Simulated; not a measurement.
# Ta3N3O defect cell, Ta3NO3 defect cell, Ta3N3 defect cell: relaxing cell and atoms, part 3 of 3

The task, for Ta3N3O defect cell, Ta3NO3 defect cell, Ta3N3 defect cell: 3 runs in a chain (relaxing cell and atoms).

DFT PBEsol, scalar-relativistic, plane waves, PAW.

### 4 Relaxing cell and atoms: Ta3N3 defect cell

File input.yaml:

```yaml
crystal:
  lattice:
    - [4.4, 0.0, 0.0]
    - [0.0, 4.4, 0.0]
    - [0.0, 0.0, 4.4]
  atoms:
    - { symbol: Ta, position: [0.0, 0.5, 0.5] }
    - { symbol: Ta, position: [0.5, 0.0, 0.5] }
    - { symbol: Ta, position: [0.5, 0.5, 0.0] }
    - { symbol: "N", position: [0.5, 0.0, 0.0] }
    - { symbol: "N", position: [0.0, 0.5, 0.0] }
    - { symbol: "N", position: [0.0, 0.0, 0.5] }
scf:
  occupations: { method: gaussian, width: 0.1 }
output:
  forces: true
  stress: false
  eigenvalues: true
hamiltonian:
  xc: pbesol
kpoints:
  mp_grid: { grid: [10, 10, 10] }
relax:
  f_tol: 0.01
  max_steps: 60
  cell: { stress_tol: 0.05 }
```

Command:

```bash
$ dft run input.yaml --threads 4 --pin off --max-ram 10240MiB --backend cpu --events-out ev --progress --plain --runs-dir out
```

Standard output:

```text
Warning: RAYON_NUM_THREADS=4 ignored (pool sized by the plan → 4); use --threads N
Engine: dft, aarch64-unknown-linux-gnu
Pseudopotentials: kind: paw
Pseudopotential: Ta, paw, valence charge 13, recommended cutoff 420 eV (normal), Ta.paw
Pseudopotential: N, paw, valence charge 5, recommended cutoff 420 eV (normal), N.paw
Functional definition: PBEsol
  exchange = pbesol_x
  correlation = pbesol_c
Crystal: 6 atoms, lattice volume = 85.184 Å³
Basis set: ecut = 420 eV, 1743 PW (Γ), exchange–correlation on 60×60×60 points (8 copies of the dense FFT grid, shifted against one another)
Bands: 33, of which v1, the nominal top of the filled ones, is band 27 counted from 1 (26 counted from 0)
Symmetry: 48 space group operations
Space group: Pm-3m (ITA 221), of the structure as read, at distance tolerance 4.4e-5 Å
k-points: 56 of 1000
Non-local potential: Ta, projectors of the file, l = 0: 3, l = 1: 2, l = 2: 2, l = 3: 1
Non-local potential: N, projectors of the file, l = 0: 2, l = 1: 2, l = 2: 1
PAW form: soft (Blöchl's): semilocal exchange-correlation on the pseudo side does not see the compensation charge
PAW frozen core: Ta, regenerated for the run's functional, and the local potential with it (the file was generated under x = pbe(κ = 0.804, μ = 0.2195149727645171), c = pbe(β = 0.06672455060314922))
PAW frozen core: N, regenerated for the run's functional, and the local potential with it (the file was generated under x = pbe(κ = 0.804, μ = 0.2195149727645171), c = pbe(β = 0.06672455060314922))
PAW one-centre angular grid: Ta, 590 points (default); XC on 64 Gauss nodes
PAW one-centre angular grid: N, 110 points (default); XC on 64 Gauss nodes
Initial density: superposition of atomic densities (neutral atoms: chi_scale 0, normalization atom), corrected by the library's trained network
Initial wavefunctions: pseudopotential atomic-orbital guess
Functional: x = pbesol(κ = 0.804, μ = 0.12345679012345678), c = pbesol(β = 0.046)
SCF iter   1: F=—  HF=-30558.841466 eV  |F-HF|=—  |Δ(HF+E_count)|=         —  Δρ=9.66e-3  dr2=7.51e-2  ethr=1.77e-3  ⟨swp⟩=5.3  Hψ=7577  notcnv=0  defer=5
preconditioner: auto → LDOS  [metal: Δε(μ)=0.045 eV  Ē_g=7.357 eV  σ=0.100 eV  W_gap=0.24  n_scr=26 (ndim 8)  ℏωp=22.0 eV  f_vac=0.015  D(μ)=4.41/eV (n_scr^D=32)  β→1.0]
SCF iter   2: F=—  HF=-30558.831460 eV  |F-HF|=—  |Δ(HF+E_count)|=   1.00e-2  Δρ=5.45e-3  dr2=2.08e-2  ethr=1.39e-4  ⟨swp⟩=2.0  Hψ=3368  notcnv=0  defer=32
SCF iter   3: F=—  HF=-30558.827581 eV  |F-HF|=—  |Δ(HF+E_count)|=   3.88e-3  Δρ=8.88e-4  dr2=8.19e-4  ethr=3.85e-5  ⟨swp⟩=2.0  Hψ=2608  notcnv=0  defer=32
SCF iter   4: F=—  HF=-30558.827497 eV  |F-HF|=—  |Δ(HF+E_count)|=   8.41e-5  Δρ=1.52e-4  dr2=2.15e-5  ethr=1.52e-6  ⟨swp⟩=2.0  Hψ=2219  notcnv=0  defer=32
SCF iter   5: F=—  HF=-30558.827728 eV  |F-HF|=—  |Δ(HF+E_count)|=   2.31e-4  Δρ=3.86e-5  dr2=1.06e-6  ethr=3.99e-8  ⟨swp⟩=2.0  Hψ=2622  notcnv=0  defer=32
SCF iter   6: F=-30558.827728 eV  HF=-30558.827728 eV  |F-HF|=5.44e-9  |Δ(HF+E_count)|=   5.32e-8  Δρ=5.24e-6  dr2=1.77e-8  ethr=1.85e-10  ⟨swp⟩=10.3  Hψ=8509  notcnv=0
SCF 1 converged in 6 iterations: F = -30558.827728 eV  dr2 = 1.77e-8
relax step   1: F+E_penalty+E_count = -30558.82772751 eV  Δ(F+E_penalty+E_count) = +0.000e0 eV  max|allowed force component| = 1.332e-28 eV/Å  Δτ_max = 0.0000 Å  P = -29.117 GPa  Ω = 85.184 Å³  (6 SCF iters, dr2 threshold 1.00e-7 eV, accepted)
Crystal: 6 atoms, lattice volume = 73.323 Å³
Basis set: ecut = 420 eV, 1365 PW (Γ), exchange–correlation on 60×60×60 points (8 copies of the dense FFT grid, shifted against one another)
Initial density: handed on by an earlier stage of this run
Initial wavefunctions: those handed on with the density
iter 1 solved again at ethr=5.82e-4 eV; its pass at ethr=3.10e-3 eV (dr2=3.14e-1 eV) is discarded
SCF iter   1: F=—  HF=-30559.965909 eV  |F-HF|=—  |Δ(HF+E_count)|=         —  Δρ=2.09e-2  dr2=3.13e-1  ethr=5.82e-4  ⟨swp⟩=1.2  Hψ=11670  notcnv=0
preconditioner: auto → Kerker (q_TF=auto, 2.593 Å⁻¹)  [metal: Δε(μ)=0.011 eV  Ē_g=8.238 eV  σ=0.100 eV  W_gap=0.06  n_scr=18 (ndim 8)  ℏωp=23.8 eV  f_vac=0.003  D(μ)=4.53/eV (n_scr^D=32)]
SCF iter   2: F=—  HF=-30559.904996 eV  |F-HF|=—  |Δ(HF+E_count)|=   6.09e-2  Δρ=1.04e-2  dr2=9.16e-2  ethr=5.80e-4  ⟨swp⟩=2.6  Hψ=2482  notcnv=0
SCF iter   3: F=—  HF=-30559.874649 eV  |F-HF|=—  |Δ(HF+E_count)|=   3.03e-2  Δρ=2.65e-3  dr2=1.16e-2  ethr=1.70e-4  ⟨swp⟩=2.0  Hψ=2952  notcnv=0
SCF iter   4: F=—  HF=-30559.872452 eV  |F-HF|=—  |Δ(HF+E_count)|=   2.20e-3  Δρ=9.13e-4  dr2=1.00e-3  ethr=2.15e-5  ⟨swp⟩=2.0  Hψ=2634  notcnv=0
SCF iter   5: F=—  HF=-30559.872887 eV  |F-HF|=—  |Δ(HF+E_count)|=   4.36e-4  Δρ=2.16e-4  dr2=3.80e-5  ethr=1.85e-6  ⟨swp⟩=2.1  Hψ=2440  notcnv=0
SCF iter   6: F=—  HF=-30559.873311 eV  |F-HF|=—  |Δ(HF+E_count)|=   4.23e-4  Δρ=4.19e-5  dr2=1.22e-6  ethr=7.04e-8  ⟨swp⟩=2.1  Hψ=2685  notcnv=0
SCF iter   7: F=-30559.873313 eV  HF=-30559.873313 eV  |F-HF|=1.20e-8  |Δ(HF+E_count)|=   2.35e-6  Δρ=6.38e-6  dr2=4.06e-8  ethr=1.11e-9  ⟨swp⟩=7.0  Hψ=7828  notcnv=0
SCF 2 converged in 7 iterations: F = -30559.873313 eV  dr2 = 4.06e-8
relax step   2: F+E_penalty+E_count = -30559.87331305 eV  Δ(F+E_penalty+E_count) = -1.046e0 eV  max|allowed force component| = 1.326e-29 eV/Å  Δτ_max = 0.0000 Å  P = +6.421 GPa  Ω = 73.323 Å³  energy of the carried Pulay correction = +2.987e-2 eV  (7 SCF iters, dr2 threshold 6.00e-7 eV, accepted)
Crystal: 6 atoms, lattice volume = 75.215 Å³
Basis set: ecut = 420 eV, 1419 PW (Γ), exchange–correlation on 60×60×60 points (8 copies of the dense FFT grid, shifted against one another)
iter 1 solved again at ethr=2.36e-5 eV; its pass at ethr=3.10e-3 eV (dr2=1.27e-2 eV) is discarded
SCF iter   1: F=—  HF=-30559.900758 eV  |F-HF|=—  |Δ(HF+E_count)|=         —  Δρ=4.23e-3  dr2=1.35e-2  ethr=2.36e-5  ⟨swp⟩=1.2  Hψ=10577  notcnv=0
preconditioner: auto → LDOS  [metal: Δε(μ)=0.029 eV  Ē_g=8.047 eV  σ=0.100 eV  W_gap=0.16  n_scr=26 (ndim 8)  ℏωp=23.5 eV  f_vac=0.012  D(μ)=4.29/eV (n_scr^D=32)  β→1.0]
SCF iter   2: F=—  HF=-30559.897461 eV  |F-HF|=—  |Δ(HF+E_count)|=   3.30e-3  Δρ=1.89e-3  dr2=1.63e-3  ethr=2.36e-5  ⟨swp⟩=2.0  Hψ=2696  notcnv=0
SCF iter   3: F=—  HF=-30559.897077 eV  |F-HF|=—  |Δ(HF+E_count)|=   3.84e-4  Δρ=3.29e-4  dr2=8.08e-5  ethr=3.01e-6  ⟨swp⟩=2.0  Hψ=2690  notcnv=0
SCF iter   4: F=—  HF=-30559.897434 eV  |F-HF|=—  |Δ(HF+E_count)|=   3.57e-4  Δρ=6.10e-5  dr2=2.26e-6  ethr=1.50e-7  ⟨swp⟩=2.0  Hψ=2546  notcnv=0
SCF iter   5: F=-30559.897433 eV  HF=-30559.897433 eV  |F-HF|=1.79e-8  |Δ(HF+E_count)|=   5.37e-7  Δρ=1.94e-5  dr2=1.68e-7  ethr=1.11e-9  ⟨swp⟩=7.1  Hψ=8132  notcnv=0
SCF 3 converged in 5 iterations: F = -30559.897433 eV  dr2 = 1.68e-7
relax step   3: F+E_penalty+E_count = -30559.89743331 eV  Δ(F+E_penalty+E_count) = -2.412e-2 eV  max|allowed force component| = 3.173e-29 eV/Å  Δτ_max = 0.0000 Å  P = -1.313 GPa  Ω = 75.215 Å³  energy of the carried Pulay correction = +2.481e-2 eV  (5 SCF iters, dr2 threshold 6.00e-7 eV, accepted)
Crystal: 6 atoms, lattice volume = 74.887 Å³
iter 1 solved again at ethr=7.55e-7 eV; its pass at ethr=3.10e-3 eV (dr2=4.08e-4 eV) is discarded
SCF iter   1: F=—  HF=-30559.899433 eV  |F-HF|=—  |Δ(HF+E_count)|=         —  Δρ=6.98e-4  dr2=3.63e-4  ethr=7.55e-7  ⟨swp⟩=2.0  Hψ=9640  notcnv=0
preconditioner: auto → LDOS  [metal: Δε(μ)=0.019 eV  Ē_g=8.081 eV  σ=0.100 eV  W_gap=0.11  n_scr=26 (ndim 8)  ℏωp=23.5 eV  f_vac=0.010  D(μ)=4.37/eV (n_scr^D=32)  β→1.0]
SCF iter   2: F=—  HF=-30559.899704 eV  |F-HF|=—  |Δ(HF+E_count)|=   2.71e-4  Δρ=3.00e-4  dr2=3.90e-5  ethr=6.73e-7  ⟨swp⟩=2.0  Hψ=2695  notcnv=0
SCF iter   3: F=—  HF=-30559.899695 eV  |F-HF|=—  |Δ(HF+E_count)|=   9.09e-6  Δρ=5.24e-5  dr2=2.08e-6  ethr=7.22e-8  ⟨swp⟩=2.0  Hψ=2690  notcnv=0
SCF iter   4: F=-30559.899695 eV  HF=-30559.899695 eV  |F-HF|=2.86e-8  |Δ(HF+E_count)|=   2.31e-7  Δρ=9.33e-6  dr2=5.01e-8  ethr=1.11e-9  ⟨swp⟩=6.1  Hψ=7213  notcnv=0
SCF 4 converged in 4 iterations: F = -30559.899695 eV  dr2 = 5.01e-8
relax step   4: F+E_penalty+E_count = -30559.89969486 eV  Δ(F+E_penalty+E_count) = -2.262e-3 eV  max|allowed force component| = 1.052e-29 eV/Å  Δτ_max = 0.0000 Å  P = -0.042 GPa  Ω = 74.887 Å³  energy of the carried Pulay correction = +2.568e-2 eV  (4 SCF iters, dr2 threshold 6.00e-7 eV, accepted)
Initial wavefunctions: pseudopotential atomic-orbital guess (no wavefunctions were taken with the density)
iter 1 solved again at ethr=1.65e-7 eV; its pass at ethr=3.10e-3 eV (dr2=8.93e-5 eV) is discarded
SCF iter   1: F=—  HF=-30559.885273 eV  |F-HF|=—  |Δ(HF+E_count)|=         —  Δρ=4.71e-4  dr2=2.74e-5  ethr=1.65e-7  ⟨swp⟩=3.7  Hψ=12642  notcnv=0
preconditioner: auto → LDOS  [metal: Δε(μ)=0.021 eV  Ē_g=8.079 eV  σ=0.100 eV  W_gap=0.12  n_scr=26 (ndim 8)  ℏωp=23.5 eV  f_vac=0.010  D(μ)=4.36/eV (n_scr^D=32)  β→1.0]
SCF iter   2: F=—  HF=-30559.885659 eV  |F-HF|=—  |Δ(HF+E_count)|=   3.85e-4  Δρ=1.56e-4  dr2=1.65e-5  ethr=5.08e-8  ⟨swp⟩=2.0  Hψ=2693  notcnv=0
SCF iter   3: F=—  HF=-30559.885656 eV  |F-HF|=—  |Δ(HF+E_count)|=   2.22e-6  Δρ=2.12e-5  dr2=1.59e-7  ethr=3.05e-8  ⟨swp⟩=2.0  Hψ=2644  notcnv=0
SCF iter   4: F=—  HF=-30559.885656 eV  |F-HF|=—  |Δ(HF+E_count)|=   2.06e-7  Δρ=4.20e-6  dr2=1.76e-8  ethr=2.94e-10  ⟨swp⟩=2.0  Hψ=2692  notcnv=0
SCF iter   5: F=—  HF=-30559.885656 eV  |F-HF|=—  |Δ(HF+E_count)|=   1.80e-9  Δρ=1.29e-6  dr2=1.29e-9  ethr=3.25e-11  ⟨swp⟩=1.6  Hψ=1893  notcnv=0
SCF iter   6: F=-30559.885656 eV  HF=-30559.885656 eV  |F-HF|=2.18e-11  |Δ(HF+E_count)|=  1.38e-10  Δρ=2.56e-7  dr2=4.29e-11  ethr=1.00e-12  ⟨swp⟩=4.1  Hψ=8039  notcnv=0
SCF 5 converged in 6 iterations: F = -30559.885656 eV  dr2 = 4.29e-11
relax step   5: F+E_penalty+E_count = -30559.88565617 eV  Δ(F+E_penalty+E_count) = +1.404e-2 eV  max|allowed force component| = 7.713e-30 eV/Å  Δτ_max = 0.0000 Å  P = -0.383 GPa  Ω = 74.887 Å³  stress off target by 3.83e-1 GPa  SCF on the basis re-selected at this cell (its energy is not comparable with the rows above)  (6 SCF iters)
basis re-selected at this cell: Δ(F+E_penalty+E_count) = +1.404e-2 eV, ΔP = -0.341 GPa vs the last step (what re-selecting the basis moved, of the pressure what is left beyond the Pulay correction that the steps carried, after the strain that the cell walked since its last selection, with what the two solves' SCF thresholds leave and, on support functions, any second-order correction that the steps lacked; it is no measure of the basis error at this ecutwfc). This SCF's stress stands 3.83e-1 GPa from its target on what of the cell is left free (relax.cell.stress_tol is 5.00e-2 GPa) and its largest allowed force component is 7.71e-30 eV/Å (relax.f_tol is 1.00e-2 eV/Å): not within both, so this SCF does not close the relaxation
Crystal: 6 atoms, lattice volume = 74.788 Å³
iter 1 solved again at ethr=6.85e-8 eV; its pass at ethr=3.10e-3 eV (dr2=3.70e-5 eV) is discarded
SCF iter   1: F=—  HF=-30559.885694 eV  |F-HF|=—  |Δ(HF+E_count)|=         —  Δρ=2.11e-4  dr2=3.31e-5  ethr=6.85e-8  ⟨swp⟩=2.0  Hψ=9594  notcnv=0
preconditioner: auto → LDOS  [metal: Δε(μ)=0.019 eV  Ē_g=8.087 eV  σ=0.100 eV  W_gap=0.11  n_scr=26 (ndim 8)  ℏωp=23.5 eV  f_vac=0.010  D(μ)=4.37/eV (n_scr^D=32)  β→1.0]
SCF iter   2: F=—  HF=-30559.886036 eV  |F-HF|=—  |Δ(HF+E_count)|=   3.42e-4  Δρ=8.86e-5  dr2=3.28e-6  ethr=6.13e-8  ⟨swp⟩=2.0  Hψ=2695  notcnv=0
SCF iter   3: F=-30559.886035 eV  HF=-30559.886035 eV  |F-HF|=1.56e-7  |Δ(HF+E_count)|=   7.49e-7  Δρ=1.64e-5  dr2=2.03e-7  ethr=6.80e-10  ⟨swp⟩=6.4  Hψ=8203  notcnv=0
SCF 6 converged in 3 iterations: F = -30559.886035 eV  dr2 = 2.03e-7
relax step   6: F+E_penalty+E_count = -30559.88603511 eV  Δ(F+E_penalty+E_count) = -3.789e-4 eV  max|allowed force component| = 4.010e-30 eV/Å  Δτ_max = 0.0000 Å  P = +0.004 GPa  Ω = 74.788 Å³  energy of the carried Pulay correction = +2.630e-4 eV  (3 SCF iters, dr2 threshold 3.67e-7 eV, accepted)
iter 1 solved again at ethr=6.00e-8 eV; its pass at ethr=3.10e-3 eV (dr2=3.24e-5 eV) is discarded
SCF iter   1: F=—  HF=-30559.885554 eV  |F-HF|=—  |Δ(HF+E_count)|=         —  Δρ=1.36e-5  dr2=1.06e-7  ethr=6.00e-8  ⟨swp⟩=4.0  Hψ=13123  notcnv=0
preconditioner: auto → LDOS  [metal: Δε(μ)=0.020 eV  Ē_g=8.087 eV  σ=0.100 eV  W_gap=0.11  n_scr=26 (ndim 8)  ℏωp=23.5 eV  f_vac=0.010  D(μ)=4.37/eV (n_scr^D=32)  β→1.0]
SCF iter   2: F=—  HF=-30559.885903 eV  |F-HF|=—  |Δ(HF+E_count)|=   3.49e-4  Δρ=6.73e-6  dr2=1.05e-8  ethr=1.96e-10  ⟨swp⟩=2.9  Hψ=3666  notcnv=0
SCF iter   3: F=—  HF=-30559.885903 eV  |F-HF|=—  |Δ(HF+E_count)|=  5.46e-11  Δρ=1.88e-6  dr2=2.58e-9  ethr=1.94e-11  ⟨swp⟩=2.0  Hψ=2694  notcnv=0
SCF iter   4: F=—  HF=-30559.885903 eV  |F-HF|=—  |Δ(HF+E_count)|=  5.09e-11  Δρ=6.33e-7  dr2=1.59e-10  ethr=4.78e-12  ⟨swp⟩=2.0  Hψ=2446  notcnv=0
SCF iter   5: F=-30559.885903 eV  HF=-30559.885903 eV  |F-HF|=2.55e-11  |Δ(HF+E_count)|=  3.64e-12  Δρ=3.43e-7  dr2=5.14e-11  ethr=1.00e-12  ⟨swp⟩=5.1  Hψ=6609  notcnv=0
SCF 7 converged in 5 iterations: F = -30559.885903 eV  dr2 = 5.14e-11
relax step   7: F+E_penalty+E_count = -30559.88590279 eV  Δ(F+E_penalty+E_count) = +1.323e-4 eV  max|allowed force component| = 5.741e-30 eV/Å  Δτ_max = 0.0000 Å  P = +0.002 GPa  Ω = 74.788 Å³  stress off target by 2.24e-3 GPa  SCF on the basis re-selected at this cell (its energy is not comparable with the rows above)  (5 SCF iters)
basis re-selected at this cell: Δ(F+E_penalty+E_count) = +1.323e-4 eV, ΔP = -0.002 GPa vs the last step (what re-selecting the basis moved, of the pressure what is left beyond the Pulay correction that the steps carried, after the strain that the cell walked since its last selection, with what the two solves' SCF thresholds leave and, on support functions, any second-order correction that the steps lacked; it is no measure of the basis error at this ecutwfc). This SCF's stress stands 2.24e-3 GPa from its target on what of the cell is left free (relax.cell.stress_tol is 5.00e-2 GPa) and its largest allowed force component is 5.74e-30 eV/Å (relax.f_tol is 1.00e-2 eV/Å): within both
SCF converged after 5 iterations
Free energy (F): -30559.885903 eV
Harris-Foulkes:  -30559.885903 eV  (|F-HF|=2.55e-11)
Internal energy: -30559.864077 eV  (E = F + TS)
E sigma→0 (E₀):  -30559.874990 eV
Entropy (-TS):   -0.021826 eV (-3.638 meV/atom)
Fermi energy:    15.589973 eV
--- Per-component energies (eV) ---
  E_band       = -335.145014
  E_kinetic    = 1489.233854
  E_local      = -2391.577906  (includes V_loc(G=0)·N_el)
  E_nonlocal   = 188.810503
  E_hartree    = 810.814513
  E_xc         = -829.517603
  E_vxc        = -839.363173  (∫ρ·V_xc dr)
  E_paw        = -25185.429474  (= ΣΔE_a)
  E_vpaw       = -403.878047  (= ΣTr[D̂ρ^β])
  E_aug_tail   = 0.000872  (compensation charges beyond the density's cutoff)
  E_ewald      = -4642.924073
  E_core_change = 0.725236  (= ΣΔE_core)
  E_smearing   = -0.021826  (= −TS)
  E_closure    = 0.000000  (closes the sum)
  Σ components = -30559.885903   (vs F -30559.885903, Δ=0.00e0)
--- Forces (eV/Å), atoms counted from 1 ---
  atom   1  Ta    -0.00000000    -0.00000000     0.00000000
  atom   2  Ta     0.00000000    -0.00000000    -0.00000000
  atom   3  Ta    -0.00000000    -0.00000000    -0.00000000
  atom   4  N      0.00000000     0.00000000    -0.00000000
  atom   5  N     -0.00000000     0.00000000    -0.00000000
  atom   6  N      0.00000000     0.00000000     0.00000000
  max |Σ_I F_I| component: 1.60e-29 eV/Å
--- Stress (GPa, compression-positive) ---
        0.002242      -0.000000      -0.000000
       -0.000000       0.002242      -0.000000
       -0.000000      -0.000000       0.002242
  P = ⅓ Tr σ = 0.0022 GPa (0.022 kbar)
--- Band table (eV; the first three rows and the last of 56) ---
  k-point 0: bands = ["-51.9318", "-51.8370", "-51.8370", "-18.8516", "-18.8516", "-18.8516", "-18.4583", "-18.4583", "-18.4583", "-18.0966", "-18.0966", "-18.0966", "0.0460", "1.2848", "1.2848", "10.0880", "12.4078", "12.4078", "12.4078", "13.1167", "13.1167", "13.1167", "14.1786", "14.1786", "14.1786", "15.1860", "15.1860", "15.1860", "17.7295", "17.7295", "17.7295", "19.2707", "19.2707"]
  k-point 1: bands = ["-51.9297", "-51.8390", "-51.8370", "-18.8416", "-18.8416", "-18.8378", "-18.4616", "-18.4615", "-18.4615", "-18.1170", "-18.1043", "-18.1043", "0.1216", "1.2925", "1.3672", "10.1733", "12.1967", "12.2570", "12.2570", "13.1545", "13.1890", "13.1890", "13.7275", "14.3334", "14.3334", "14.9380", "15.0184", "15.0184", "17.6311", "18.0012", "18.0012", "19.2322", "19.3116"]
  k-point 2: bands = ["-51.9239", "-51.8449", "-51.8369", "-18.8134", "-18.8134", "-18.7977", "-18.4715", "-18.4715", "-18.4703", "-18.1743", "-18.1245", "-18.1245", "0.3250", "1.3173", "1.5948", "10.3597", "11.6779", "11.9840", "11.9840", "12.7203", "13.2595", "13.2838", "13.2838", "14.4908", "14.5396", "14.5396", "14.8781", "14.8781", "17.3736", "18.5970", "18.5970", "18.7567", "19.3969"]
  k-point 55: bands = ["-51.8683", "-51.8683", "-51.8683", "-18.9870", "-18.9266", "-18.9266", "-18.9266", "-18.1571", "-18.1571", "-18.1571", "-18.0757", "-18.0757", "3.0096", "3.0096", "3.0096", "8.7948", "8.7948", "8.7948", "8.9409", "10.0223", "10.0223", "10.0223", "14.5447", "14.5447", "14.5447", "14.7665", "14.7665", "16.2697", "20.1963", "20.1963", "20.1963", "21.0840", "21.0840"]
--- Relaxed structure (5 steps of the walk, 5 accepted, 2 SCFs on fresh bases) ---
  F+E_penalty+E_count = -30559.88590279 eV   max|allowed force component| = 5.741e-30 eV/Å   (the final SCF, on the basis selected at the relaxed cell)
  cell:  # Å, volume = 74.7882 Å³
    - [4.213189343817355, 3.871921659028505e-34, -7.703719777548943e-34]
    - [3.2700685514074944e-34, 4.213189343817355, 0.0]
    - [-7.703719777548943e-34, 0.0, 4.213189343817355]
  atoms:
    - { symbol: Ta, position: [1.7119377283442094e-33, 0.5, 0.5] }
    - { symbol: Ta, position: [0.5, 9.726918911052706e-36, 0.5] }
    - { symbol: Ta, position: [0.5, 0.5, -9.726918911047202e-35] }
    - { symbol: N, position: [0.5, -3.988036753528945e-34, 1.94538378220944e-35] }
    - { symbol: N, position: [1.653576214877871e-33, 0.5, 1.945383782209605e-35] }
    - { symbol: N, position: [-3.30715242975638e-34, 1.1185956747703854e-33, 0.5] }
```

Run time: 30 s. Hardware: 4 threads of Arm Neoverse N1, shared host; peak memory 0.47 GiB.

The steps of the relaxation:

| step | energy from step 1 (eV/cell) | largest force component (eV/Å) | pressure (GPa) | volume (Å³) |
| --- | --- | --- | --- | --- |
| 1 | 0.0000 | 0.0000 | -29.12 | 85.18 |
| 2 | -1.0456 | 0.0000 | 6.42 | 73.32 |
| 3 | -1.0697 | 0.0000 | -1.31 | 75.21 |
| 4 | -1.0720 | 0.0000 | -0.04 | 74.89 |
| 5 | -1.0579 | 0.0000 | -0.38 | 74.89 |
| 6 | -1.0583 | 0.0000 | 0.00 | 74.79 |
| 7 | -1.0582 | 0.0000 | 0.00 | 74.79 |

Step 1 is the start. Steps 5, 7 each repeat the geometry before them on a plane-wave basis chosen anew, so the energy can jump there without any move.

|  | before | after | change |
| --- | --- | --- | --- |
| a (Å) | 4.400 | 4.213 | -4.2 % |
| b (Å) | 4.400 | 4.213 | -4.2 % |
| c (Å) | 4.400 | 4.213 | -4.2 % |
| volume (Å³/atom) | 14.20 | 12.46 | -12.2 % |
| shortest distance (Å) | 2.200 | 2.107 | -4.2 % |
| space group (0.01 Å) | Pm-3m | Pm-3m | same |

The run keeps the 48 symmetry operations of the start, so it could not have lowered the symmetry.

### 5 The runs side by side

This closing draws on all 3 parts.

```
step              system  energy (eV)  gap on the mesh (eV)  time
   2  Ta3N3O defect cell   -31121.018                  0.00  42 s
   3  Ta3NO3 defect cell   -31485.257                  0.00  41 s
   4   Ta3N3 defect cell   -30559.875                  0.00  30 s
```

Totals of different systems or levels have different zeros; only balanced differences at one level mean anything.

The runs treat Ta without spin-orbit coupling.
